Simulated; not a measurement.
**Ba2In: a trial structure relaxed**

Where does Ba2In go from the start given, AlB2 type (P6/mmm, No. 191)?

Method: DFT PBE, scalar-relativistic, plane waves, PAW.

1 further run of the same task is left out (it didn't finish).

### Step 1. The structure to begin with

Symmetry: P6/mmm, No. 191, hexagonal system. Conventional cell: a = 5.185 Å, b = 5.185 Å, c = 5.598 Å, α = 90.00°, β = 90.00°, γ = 120.00°. Ba (site symmetry -6m2) is surrounded by 3 Ba at 2.99 Å. In (site symmetry 6/mmm) has 12 Ba at 4.10 Å as nearest neighbours.

Coordinates:

```xyz
3
Lattice="5.1849 0.0000 0.0000 -2.5925 4.4903 0.0000 0.0000 0.0000 5.5983" Properties=species:S:1:pos:R:3 pbc="T T T"
Ba    0.0000    2.9935    2.7992
Ba    2.5925    1.4968    2.7992
In    0.0000    0.0000    0.0000
```

This is candidate A: AlB2 type (P6/mmm, No. 191).

### Step 2. A first look at the start (candidate A)

Input file input.yaml:

```yaml
crystal:
  lattice:
    - [5.1849114829, 0.0, 0.0]
    - [-2.5924557415, 4.4902650606, 0.0]
    - [0.0, 0.0, 5.598326352]
  atoms:
    - { symbol: Ba, position: [0.3333333333, 0.6666666667, 0.5] }
    - { symbol: Ba, position: [0.6666666667, 0.3333333333, 0.5] }
    - { symbol: In, position: [0.0, 0.0, 0.0] }
basis:
  ecutwfc: 420
kpoints:
  mp_grid: { grid: [6, 6, 4] }
hamiltonian:
  xc: pbe
scf:
  occupations: { method: gaussian, width: 0.1 }
  lower_state_search: "off"
output:
  forces: true
  stress: true
  eigenvalues: true
```

Launch:

```bash
> dft run input.yaml --threads 1 --pin off --max-ram 2560MiB --backend cpu --events-out ev --progress --plain --runs-dir out
```

The log of the run (excerpt; [...] marks lines left out):

```text
Warning: RAYON_NUM_THREADS=1 ignored (pool sized by the plan → 1); use --threads N
[...]
Pseudopotentials: kind: paw
Pseudopotential: Ba, paw, valence charge 10, recommended cutoff 420 eV (normal), Ba.paw
Pseudopotential: In, paw, valence charge 13, recommended cutoff 420 eV (normal), In.paw
Functional definition: PBE
[...]
Crystal: 3 atoms, lattice volume = 130.338 Å³
Basis set: ecut = 420 eV, 2557 PW (Γ), exchange–correlation on 72×72×80 points (8 copies of the dense FFT grid, shifted against one another)
Bands: 21, of which v1, the nominal top of the filled ones, is band 17 counted from 1 (16 counted from 0)
Symmetry: 24 space group operations
Space group: P6/mmm (ITA 191), of the structure as read, at distance tolerance 5.1e-5 Å
k-points: 21 of 144
[...]
SCF iter   1: F=—  HF=-17495.105200 eV  |F-HF|=—  |Δ(HF+E_count)|=         —  Δρ=3.32e-3  dr2=4.77e-2  ethr=1.77e-3  ⟨swp⟩=10.9  Hψ=2970  notcnv=0
[...]
SCF iter   7: F=-17495.096655 eV  HF=-17495.096655 eV  |F-HF|=2.39e-8  |Δ(HF+E_count)|=   2.95e-7  Δρ=4.20e-6  dr2=3.09e-8  ethr=3.03e-10  ⟨swp⟩=8.1  Hψ=2553  notcnv=0
[...]
SCF converged after 7 iterations
Free energy (F): -17495.096655 eV
[...]
E sigma→0 (E₀):  -17495.090960 eV
Entropy (-TS):   -0.011390 eV (-3.797 meV/atom)
Fermi energy:    7.479750 eV
[...]
--- Forces (eV/Å), atoms counted from 1 ---
  atom   1  Ba    -0.00000000    -0.00000000     0.00000000
  atom   2  Ba    -0.00000000     0.00000000    -0.00000000
  atom   3  In    -0.00000000     0.00000000     0.00000000
[...]
--- Stress (GPa, compression-positive) ---
        5.877231       0.000000      -0.000000
        0.000000       5.877231      -0.000000
       -0.000000      -0.000000      -7.840588
  P = ⅓ Tr σ = 1.3046 GPa (13.046 kbar)
--- Band table (eV; the first three rows and the last of 21) ---
  k-point 0: bands = ["-22.1010", "-20.7729", "-8.3821", "-8.3821", "-7.0102", "-6.6327", "-6.6327", "-6.6252", "-6.6252", "-6.6187", "-5.8359", "-5.5056", "-5.5056", "2.3295", "7.2543", "8.3311", "8.3311", "8.5157", "8.6853", "8.6853", "10.0952"]
[...]
```

Wall time 4.5 s (1 thread of Arm Neoverse V1, shared host); peak memory 0.38 GiB.

The probe gives pressure 1.3 GPa, largest force 0.00 eV/Å, gap on this mesh none (metal). The gap decides the next run's mesh: 12×12×8 points.

### Step 3. Full relaxation (candidate A)

Changes to input.yaml since step 2:

```diff
@@ -12,3 +12,3 @@
 kpoints:
-  mp_grid: { grid: [6, 6, 4] }
+  mp_grid: { grid: [12, 12, 8] }
 hamiltonian:
@@ -17,3 +17,2 @@
   occupations: { method: gaussian, width: 0.1 }
-  lower_state_search: "off"
 output:
@@ -22 +21,6 @@
   eigenvalues: true
+relax:
+  adjacent_minimum: "off"
+  f_tol: 0.01
+  max_steps: 80
+  cell: { stress_tol: 0.05 }
```

Launch:

```bash
> dft run input.yaml --threads 1 --pin off --max-ram 2560MiB --backend cpu --events-out ev --progress --plain --runs-dir out
```

The log of the run:

```text
Warning: RAYON_NUM_THREADS=1 ignored (pool sized by the plan → 1); use --threads N
Engine: dft, aarch64-unknown-linux-gnu
[... 4 set-up lines as earlier in the session ...]
  parameter kappa = 0.804
  parameter beta = 0.06672455060314922
  exchange = pbe_x(kappa = kappa, mu = beta*pi^2/3)
  correlation = pbe_c(beta = beta)
Crystal: 3 atoms, lattice volume = 130.338 Å³
Basis set: ecut = 420 eV, 2557 PW (Γ), exchange–correlation on 72×72×80 points (8 copies of the dense FFT grid, shifted against one another)
Bands: 21, of which v1, the nominal top of the filled ones, is band 17 counted from 1 (16 counted from 0)
[... 2 set-up lines as earlier in the session ...]
k-points: 95 of 1152
Non-local potential: Ba, projectors of the file, l = 0: 3, l = 1: 2, l = 2: 2, l = 3: 2
Non-local potential: In, projectors of the file, l = 0: 2, l = 1: 2, l = 2: 2, l = 3: 2
PAW form: soft (Blöchl's): semilocal exchange-correlation on the pseudo side does not see the compensation charge
PAW one-centre angular grid: Ba, 194 points (default); XC on 64 Gauss nodes
PAW one-centre angular grid: In, 590 points (default); XC on 64 Gauss nodes
Initial density: superposition of atomic densities (neutral atoms: chi_scale 0, normalization atom), corrected by the library's trained network
Initial wavefunctions: pseudopotential atomic-orbital guess
Functional: x = pbe(κ = 0.804, μ = 0.2195149727645171), c = pbe(β = 0.06672455060314922)
SCF iter   1: F=—  HF=-17495.088028 eV  |F-HF|=—  |Δ(HF+E_count)|=         —  Δρ=3.43e-3  dr2=5.23e-2  ethr=1.77e-3  ⟨swp⟩=11.2  Hψ=13654  notcnv=0
preconditioner: auto → Kerker (q_TF=auto, 2.170 Å⁻¹)  [metal: Δε(μ)=0.008 eV  Ē_g=12.422 eV  σ=0.100 eV  W_gap=0.04  n_scr=20 (ndim 8)  ℏωp=17.5 eV  f_vac=0.000  D(μ)=2.72/eV (n_scr^D=20)]
SCF iter   2: F=—  HF=-17495.083422 eV  |F-HF|=—  |Δ(HF+E_count)|=   4.61e-3  Δρ=2.17e-3  dr2=2.25e-2  ethr=1.59e-4  ⟨swp⟩=1.4  Hψ=2834  notcnv=0  defer=3
SCF iter   3: F=—  HF=-17495.079828 eV  |F-HF|=—  |Δ(HF+E_count)|=   3.59e-3  Δρ=3.74e-4  dr2=6.09e-4  ethr=6.83e-5  ⟨swp⟩=2.0  Hψ=2312  notcnv=0  defer=3
SCF iter   4: F=—  HF=-17495.079746 eV  |F-HF|=—  |Δ(HF+E_count)|=   8.18e-5  Δρ=1.71e-4  dr2=8.33e-5  ethr=1.84e-6  ⟨swp⟩=2.8  Hψ=3465  notcnv=0  defer=3
SCF iter   5: F=—  HF=-17495.079735 eV  |F-HF|=—  |Δ(HF+E_count)|=   1.10e-5  Δρ=6.02e-5  dr2=9.92e-6  ethr=2.53e-7  ⟨swp⟩=2.0  Hψ=2962  notcnv=0  defer=6
SCF iter   6: F=—  HF=-17495.079737 eV  |F-HF|=—  |Δ(HF+E_count)|=   1.62e-6  Δρ=1.52e-5  dr2=4.09e-7  ethr=3.01e-8  ⟨swp⟩=2.5  Hψ=2860  notcnv=0  defer=7
SCF iter   7: F=-17495.079737 eV  HF=-17495.079737 eV  |F-HF|=1.85e-8  |Δ(HF+E_count)|=   2.77e-7  Δρ=3.70e-6  dr2=2.16e-8  ethr=3.03e-10  ⟨swp⟩=7.8  Hψ=11490  notcnv=0
SCF 1 converged in 7 iterations: F = -17495.079737 eV  dr2 = 2.16e-8
relax step   1: F+E_penalty+E_count = -17495.07973688 eV  Δ(F+E_penalty+E_count) = +0.000e0 eV  max|allowed force component| = 1.542e-17 eV/Å  Δτ_max = 0.0000 Å  P = +1.432 GPa  Ω = 130.338 Å³  (7 SCF iters, dr2 threshold 1.00e-7 eV, accepted)
Crystal: 3 atoms, lattice volume = 132.082 Å³
Basis set: ecut = 420 eV, 2543 PW (Γ), exchange–correlation on 72×72×80 points (8 copies of the dense FFT grid, shifted against one another)
Initial density: handed on by an earlier stage of this run
Initial wavefunctions: those handed on with the density
iter 1 solved again at ethr=3.61e-4 eV; its pass at ethr=3.10e-3 eV (dr2=1.19e-1 eV) is discarded
SCF iter   1: F=—  HF=-17495.681938 eV  |F-HF|=—  |Δ(HF+E_count)|=         —  Δρ=4.82e-3  dr2=1.23e-1  ethr=3.61e-4  ⟨swp⟩=1.8  Hψ=15187  notcnv=0
preconditioner: auto → Kerker (q_TF=auto, 2.165 Å⁻¹)  [metal: Δε(μ)=0.004 eV  Ē_g=12.431 eV  σ=0.100 eV  W_gap=0.02  n_scr=20 (ndim 8)  ℏωp=17.4 eV  f_vac=0.000  D(μ)=3.12/eV (n_scr^D=20)]
SCF iter   2: F=—  HF=-17495.662131 eV  |F-HF|=—  |Δ(HF+E_count)|=   1.98e-2  Δρ=3.05e-3  dr2=5.15e-2  ethr=3.61e-4  ⟨swp⟩=1.9  Hψ=2337  notcnv=0
SCF iter   3: F=—  HF=-17495.649254 eV  |F-HF|=—  |Δ(HF+E_count)|=   1.29e-2  Δρ=4.07e-4  dr2=4.71e-4  ethr=1.56e-4  ⟨swp⟩=2.3  Hψ=3418  notcnv=0
SCF iter   4: F=—  HF=-17495.649417 eV  |F-HF|=—  |Δ(HF+E_count)|=   1.63e-4  Δρ=2.05e-4  dr2=1.35e-4  ethr=1.43e-6  ⟨swp⟩=2.4  Hψ=3682  notcnv=0
SCF iter   5: F=—  HF=-17495.649374 eV  |F-HF|=—  |Δ(HF+E_count)|=   4.33e-5  Δρ=6.43e-5  dr2=1.85e-5  ethr=4.08e-7  ⟨swp⟩=2.0  Hψ=2804  notcnv=0
SCF iter   6: F=—  HF=-17495.649371 eV  |F-HF|=—  |Δ(HF+E_count)|=   3.03e-6  Δρ=2.22e-5  dr2=1.20e-6  ethr=5.60e-8  ⟨swp⟩=2.2  Hψ=3157  notcnv=0
SCF iter   7: F=-17495.649371 eV  HF=-17495.649371 eV  |F-HF|=3.43e-8  |Δ(HF+E_count)|=   5.19e-7  Δρ=6.85e-6  dr2=7.28e-8  ethr=9.09e-10  ⟨swp⟩=9.1  Hψ=13723  notcnv=0
SCF 2 converged in 7 iterations: F = -17495.649371 eV  dr2 = 7.28e-8
relax step   2: F+E_penalty+E_count = -17495.64937123 eV  Δ(F+E_penalty+E_count) = -5.696e-1 eV  max|allowed force component| = 5.397e-17 eV/Å  Δτ_max = 0.0000 Å  P = +0.123 GPa  Ω = 132.082 Å³  energy of the carried Pulay correction = -9.672e-5 eV  (7 SCF iters, dr2 threshold 3.00e-7 eV, accepted)
Crystal: 3 atoms, lattice volume = 129.781 Å³
Basis set: ecut = 420 eV, 2531 PW (Γ), exchange–correlation on 72×72×80 points (8 copies of the dense FFT grid, shifted against one another)
iter 1 solved again at ethr=9.70e-5 eV; its pass at ethr=3.10e-3 eV (dr2=3.20e-2 eV) is discarded
SCF iter   1: F=—  HF=-17496.085631 eV  |F-HF|=—  |Δ(HF+E_count)|=         —  Δρ=2.94e-3  dr2=3.41e-2  ethr=9.70e-5  ⟨swp⟩=2.1  Hψ=16562  notcnv=0
preconditioner: auto → Kerker (q_TF=auto, 2.172 Å⁻¹)  [metal: Δε(μ)=0.015 eV  Ē_g=12.367 eV  σ=0.100 eV  W_gap=0.09  n_scr=20 (ndim 8)  ℏωp=17.6 eV  f_vac=0.000  D(μ)=3.12/eV (n_scr^D=20)]
SCF iter   2: F=—  HF=-17496.080527 eV  |F-HF|=—  |Δ(HF+E_count)|=   5.10e-3  Δρ=1.99e-3  dr2=1.73e-2  ethr=9.70e-5  ⟨swp⟩=1.0  Hψ=1998  notcnv=0
SCF iter   3: F=—  HF=-17496.076828 eV  |F-HF|=—  |Δ(HF+E_count)|=   3.70e-3  Δρ=4.56e-4  dr2=3.16e-4  ethr=5.25e-5  ⟨swp⟩=3.0  Hψ=3610  notcnv=0
SCF iter   4: F=—  HF=-17496.076797 eV  |F-HF|=—  |Δ(HF+E_count)|=   3.03e-5  Δρ=1.74e-4  dr2=1.54e-4  ethr=9.59e-7  ⟨swp⟩=2.3  Hψ=3642  notcnv=0
SCF iter   5: F=—  HF=-17496.076743 eV  |F-HF|=—  |Δ(HF+E_count)|=   5.42e-5  Δρ=7.91e-5  dr2=3.89e-5  ethr=4.66e-7  ⟨swp⟩=2.6  Hψ=3477  notcnv=0
SCF iter   6: F=—  HF=-17496.076734 eV  |F-HF|=—  |Δ(HF+E_count)|=   9.64e-6  Δρ=4.24e-5  dr2=7.75e-6  ethr=1.18e-7  ⟨swp⟩=1.9  Hψ=2348  notcnv=0
SCF iter   7: F=—  HF=-17496.076732 eV  |F-HF|=—  |Δ(HF+E_count)|=   1.98e-6  Δρ=1.15e-5  dr2=4.61e-7  ethr=2.35e-8  ⟨swp⟩=2.5  Hψ=3495  notcnv=0
SCF iter   8: F=-17496.076732 eV  HF=-17496.076732 eV  |F-HF|=1.30e-8  |Δ(HF+E_count)|=   9.03e-8  Δρ=2.48e-6  dr2=2.36e-8  ethr=9.09e-10  ⟨swp⟩=8.8  Hψ=13618  notcnv=0
SCF 3 converged in 8 iterations: F = -17496.076732 eV  dr2 = 2.36e-8
relax step   3: F+E_penalty+E_count = -17496.07673155 eV  Δ(F+E_penalty+E_count) = -4.274e-1 eV  max|allowed force component| = 1.927e-17 eV/Å  Δτ_max = 0.0000 Å  P = -0.220 GPa  Ω = 129.781 Å³  energy of the carried Pulay correction = +4.027e-5 eV  (8 SCF iters, dr2 threshold 3.00e-7 eV, accepted)
[... from here on, the SCF cycles and remarks between the steps are left out ...]
relax step   4: F+E_penalty+E_count = -17496.46792938 eV  Δ(F+E_penalty+E_count) = -3.912e-1 eV  max|allowed force component| = 1.696e-17 eV/Å  Δτ_max = 0.0000 Å  P = -0.261 GPa  Ω = 126.469 Å³  energy of the carried Pulay correction = +2.399e-4 eV  (7 SCF iters, dr2 threshold 3.00e-7 eV, accepted)
relax step   5: F+E_penalty+E_count = -17496.82123706 eV  Δ(F+E_penalty+E_count) = -3.533e-1 eV  max|allowed force component| = 1.234e-17 eV/Å  Δτ_max = 0.0000 Å  P = -0.054 GPa  Ω = 122.740 Å³  energy of the carried Pulay correction = +4.703e-4 eV  (7 SCF iters, dr2 threshold 3.00e-7 eV, accepted)
relax step   6: F+E_penalty+E_count = -17497.12782454 eV  Δ(F+E_penalty+E_count) = -3.066e-1 eV  max|allowed force component| = 3.123e-17 eV/Å  Δτ_max = 0.0000 Å  P = +0.224 GPa  Ω = 119.023 Å³  energy of the carried Pulay correction = +7.066e-4 eV  (7 SCF iters, dr2 threshold 3.00e-7 eV, accepted)
relax step   7: F+E_penalty+E_count = -17497.36502079 eV  Δ(F+E_penalty+E_count) = -2.372e-1 eV  max|allowed force component| = 3.701e-17 eV/Å  Δτ_max = 0.0000 Å  P = +0.403 GPa  Ω = 115.437 Å³  energy of the carried Pulay correction = +9.416e-4 eV  (7 SCF iters, dr2 threshold 3.00e-7 eV, accepted)
relax step   8: F+E_penalty+E_count = -17497.46144197 eV  Δ(F+E_penalty+E_count) = -9.642e-2 eV  max|allowed force component| = 2.159e-17 eV/Å  Δτ_max = 0.0000 Å  P = +0.454 GPa  Ω = 112.602 Å³  energy of the carried Pulay correction = +1.133e-3 eV  (7 SCF iters, dr2 threshold 3.00e-7 eV, accepted)
relax step   9: F+E_penalty+E_count = -17497.46433618 eV  Δ(F+E_penalty+E_count) = -2.894e-3 eV  max|allowed force component| = 1.850e-17 eV/Å  Δτ_max = 0.0000 Å  P = -0.004 GPa  Ω = 114.826 Å³  energy of the carried Pulay correction = +9.854e-4 eV  (6 SCF iters, dr2 threshold 3.00e-7 eV, accepted)
relax step  10: F+E_penalty+E_count = -17497.47153614 eV  Δ(F+E_penalty+E_count) = -7.200e-3 eV  max|allowed force component| = 3.007e-17 eV/Å  Δτ_max = 0.0000 Å  P = +0.133 GPa  Ω = 114.826 Å³  stress off target by 2.19e-1 GPa  SCF on the basis re-selected at this cell (its energy is not comparable with the rows above)  (6 SCF iters)
relax step  11: F+E_penalty+E_count = -17497.47206334 eV  Δ(F+E_penalty+E_count) = -5.272e-4 eV  max|allowed force component| = 7.016e-17 eV/Å  Δτ_max = 0.0000 Å  P = +0.022 GPa  Ω = 115.346 Å³  energy of the carried Pulay correction = -3.115e-5 eV  (5 SCF iters, dr2 threshold 1.20e-7 eV, accepted)
Basis set: ecut = 420 eV, 2275 PW (Γ), exchange–correlation on 90×90×50 points (8 copies of the dense FFT grid, shifted against one another)
iter 1 solved again at ethr=1.14e-6 eV; its pass at ethr=3.10e-3 eV (dr2=3.75e-4 eV) is discarded
SCF iter   1: F=—  HF=-17497.472089 eV  |F-HF|=—  |Δ(HF+E_count)|=         —  Δρ=5.90e-6  dr2=1.48e-8  ethr=1.14e-6  ⟨swp⟩=3.1  Hψ=16792  notcnv=0
eigensolver tolerance schedule: the retry pair's looser diagonalisation over-reported the residual by 25319.11 of it (diagonalisation noise at an unbounded share of the residual, at the tolerance the schedule requests for it); recorded, not acted on — ethr = c·dr2/N_el stays at c = 1.0e-1
preconditioner: auto → Kerker (q_TF=auto, 2.215 Å⁻¹)  [metal: Δε(μ)=0.037 eV  Ē_g=12.427 eV  σ=0.100 eV  W_gap=0.21  n_scr=26 (ndim 8)  ℏωp=18.6 eV  f_vac=0.000  D(μ)=1.23/eV (n_scr^D=6)]
SCF iter   2: F=—  HF=-17497.472094 eV  |F-HF|=—  |Δ(HF+E_count)|=   4.97e-6  Δρ=2.99e-6  dr2=5.57e-9  ethr=4.49e-11  ⟨swp⟩=3.1  Hψ=5005  notcnv=0
SCF iter   3: F=—  HF=-17497.472094 eV  |F-HF|=—  |Δ(HF+E_count)|=   2.26e-8  Δρ=6.11e-7  dr2=8.38e-10  ethr=1.69e-11  ⟨swp⟩=2.5  Hψ=3492  notcnv=0
SCF iter   4: F=—  HF=-17497.472094 eV  |F-HF|=—  |Δ(HF+E_count)|=  1.82e-11  Δρ=1.96e-7  dr2=5.30e-11  ethr=2.54e-12  ⟨swp⟩=2.7  Hψ=3516  notcnv=0
SCF iter   5: F=-17497.472094 eV  HF=-17497.472094 eV  |F-HF|=7.28e-12  |Δ(HF+E_count)|=  4.37e-11  Δρ=4.56e-8  dr2=2.72e-12  ethr=1.00e-12  ⟨swp⟩=7.0  Hψ=10640  notcnv=0
SCF 12 converged in 5 iterations: F = -17497.472094 eV  dr2 = 2.72e-12
relax step  12: F+E_penalty+E_count = -17497.47209441 eV  Δ(F+E_penalty+E_count) = -3.107e-5 eV  max|allowed force component| = 7.401e-17 eV/Å  Δτ_max = 0.0000 Å  P = +0.022 GPa  Ω = 115.346 Å³  stress off target by 2.66e-2 GPa  SCF on the basis re-selected at this cell (its energy is not comparable with the rows above)  (5 SCF iters)
basis re-selected at this cell: Δ(F+E_penalty+E_count) = -3.107e-5 eV, ΔP = -0.000 GPa vs the last step (what re-selecting the basis moved, of the pressure what is left beyond the Pulay correction that the steps carried, after the strain that the cell walked since its last selection, with what the two solves' SCF thresholds leave and, on support functions, any second-order correction that the steps lacked; it is no measure of the basis error at this ecutwfc). The dense FFT grid was sized anew with the basis: this SCF ran on 45×45×25 points, the steps before it on 40×40×25, so part of this shift can come from that change (see relax.cell in the input reference). This SCF's stress stands 2.66e-2 GPa from its target on what of the cell is left free (relax.cell.stress_tol is 5.00e-2 GPa) and its largest allowed force component is 7.40e-17 eV/Å (relax.f_tol is 1.00e-2 eV/Å): within both
SCF converged after 5 iterations
Free energy (F): -17497.472094 eV
Harris-Foulkes:  -17497.472094 eV  (|F-HF|=7.28e-12)
Internal energy: -17497.465960 eV  (E = F + TS)
E sigma→0 (E₀):  -17497.469027 eV
Entropy (-TS):   -0.006134 eV (-2.045 meV/atom)
Fermi energy:    8.975162 eV
--- Per-component energies (eV) ---
  E_band       = -135.525160
  E_kinetic    = 579.960484
  E_local      = -1844.282605  (includes V_loc(G=0)·N_el)
  E_nonlocal   = 480.391903
  E_hartree    = 696.261991
  E_xc         = -551.783212
  E_vxc        = -371.198332  (∫ρ·V_xc dr)
  E_paw        = -14605.345807  (= ΣΔE_a)
  E_vpaw       = -372.920583  (= ΣTr[D̂ρ^β])
  E_aug_tail   = 0.000022  (compensation charges beyond the density's cutoff)
  E_ewald      = -2252.668736
  E_smearing   = -0.006134  (= −TS)
  E_closure    = 0.000000  (closes the sum)
  Σ components = -17497.472094   (vs F -17497.472094, Δ=0.00e0)
--- Forces (eV/Å), atoms counted from 1 ---
  atom   1  Ba     0.00000000    -0.00000000     0.00000000
  atom   2  Ba    -0.00000000     0.00000000     0.00000000
  atom   3  In    -0.00000000     0.00000000     0.00000000
  max |Σ_I F_I| component: 9.25e-18 eV/Å
--- Stress (GPa, compression-positive) ---
        0.026647       0.000000       0.000000
        0.000000       0.026647       0.000000
        0.000000       0.000000       0.011290
  P = ⅓ Tr σ = 0.0215 GPa (0.215 kbar)
--- Band table (eV; the first three rows and the last of 95) ---
  k-point 0: bands = ["-19.8367", "-19.4696", "-5.6293", "-5.6293", "-4.9111", "-4.8200", "-4.8200", "-4.7506", "-4.7506", "-4.4333", "-4.3666", "-4.3666", "-4.1005", "3.3422", "8.3743", "8.3743", "8.6203", "10.2184", "10.9953", "11.3743", "11.3743"]
  k-point 1: bands = ["-19.8197", "-19.4538", "-5.6015", "-5.6015", "-4.8993", "-4.8349", "-4.8349", "-4.7545", "-4.7545", "-4.6251", "-4.3386", "-4.3386", "-4.2682", "3.5452", "8.4759", "8.4759", "9.0840", "10.7350", "10.7350", "10.7834", "10.9031"]
  k-point 2: bands = ["-19.7780", "-19.4154", "-5.5318", "-5.5318", "-5.0984", "-4.8670", "-4.8670", "-4.8224", "-4.7658", "-4.7658", "-4.6486", "-4.2744", "-4.2744", "4.1081", "8.7462", "8.7462", "9.4279", "9.6135", "9.6135", "11.0094", "12.0763"]
  k-point 94: bands = ["-19.5433", "-19.5433", "-5.5963", "-5.4018", "-5.4018", "-4.9932", "-4.9932", "-4.7836", "-4.7691", "-4.7691", "-4.7084", "-4.7084", "-4.0072", "5.0106", "7.5953", "8.3568", "8.3568", "9.7296", "10.7163", "10.7163", "11.4801"]
--- Relaxed structure (10 steps of the walk, 10 accepted, 2 SCFs on fresh bases) ---
  F+E_penalty+E_count = -17497.47209441 eV   max|allowed force component| = 7.401e-17 eV/Å   (the final SCF, on the basis selected at the relaxed cell)
  cell:  # Å, volume = 115.3456 Å³
    - [5.98683752898065, 3.333251140988724e-11, -1.741938434774725e-17]
    - [-2.9934187645191916, 5.184753388410632, 8.709692173957615e-18]
    - [-1.880830535889614e-17, -8.860609771237116e-34, 3.715998434674288]
  atoms:
    - { symbol: Ba, position: [0.3333333333333333, 0.6666666666666665, 0.5] }
    - { symbol: Ba, position: [0.6666666666666667, 0.33333333333333326, 0.5] }
    - { symbol: In, position: [7.947132678266135e-35, -5.309279073105912e-35, 0.0] }
```

Run time: 4.2 min. Hardware: 1 thread of Arm Neoverse V1, shared host; peak memory 0.53 GiB.

Relaxation path:

| step | E - E(step 1) (eV/cell) | largest force component (eV/Å) | pressure (GPa) | volume (Å³) |
| --- | --- | --- | --- | --- |
| 1 | 0.0000 | 0.0000 | 1.43 | 130.34 |
| 2 | -0.5696 | 0.0000 | 0.12 | 132.08 |
| 3 | -0.9970 | 0.0000 | -0.22 | 129.78 |
| 4 | -1.3882 | 0.0000 | -0.26 | 126.47 |
| 5 | -1.7415 | 0.0000 | -0.05 | 122.74 |
| 6 | -2.0481 | 0.0000 | 0.22 | 119.02 |
| 7 | -2.2853 | 0.0000 | 0.40 | 115.44 |
| 8 | -2.3817 | 0.0000 | 0.45 | 112.60 |
| 9 | -2.3846 | 0.0000 | 0.00 | 114.83 |
| 10 | -2.3918 | 0.0000 | 0.13 | 114.83 |
| 11 | -2.3923 | 0.0000 | 0.02 | 115.35 |
| 12 | -2.3924 | 0.0000 | 0.02 | 115.35 |

Step 1 is the start. Steps 10, 12 each repeat the geometry before them on a plane-wave basis chosen anew, so the energy can jump there without any move.

|  | before | after | change |
| --- | --- | --- | --- |
| a (Å) | 5.185 | 5.987 | +15.5 % |
| b (Å) | 5.185 | 5.987 | +15.5 % |
| c (Å) | 5.598 | 3.716 | -33.6 % |
| volume (Å³/atom) | 43.45 | 38.45 | -11.5 % |
| shortest distance (Å) | 2.994 | 3.457 | +15.5 % |
| space group (0.01 Å) | P6/mmm | P6/mmm | same |

The run keeps the 24 symmetry operations of the start, so it could not have lowered the symmetry.

[end of part 1 of 2]
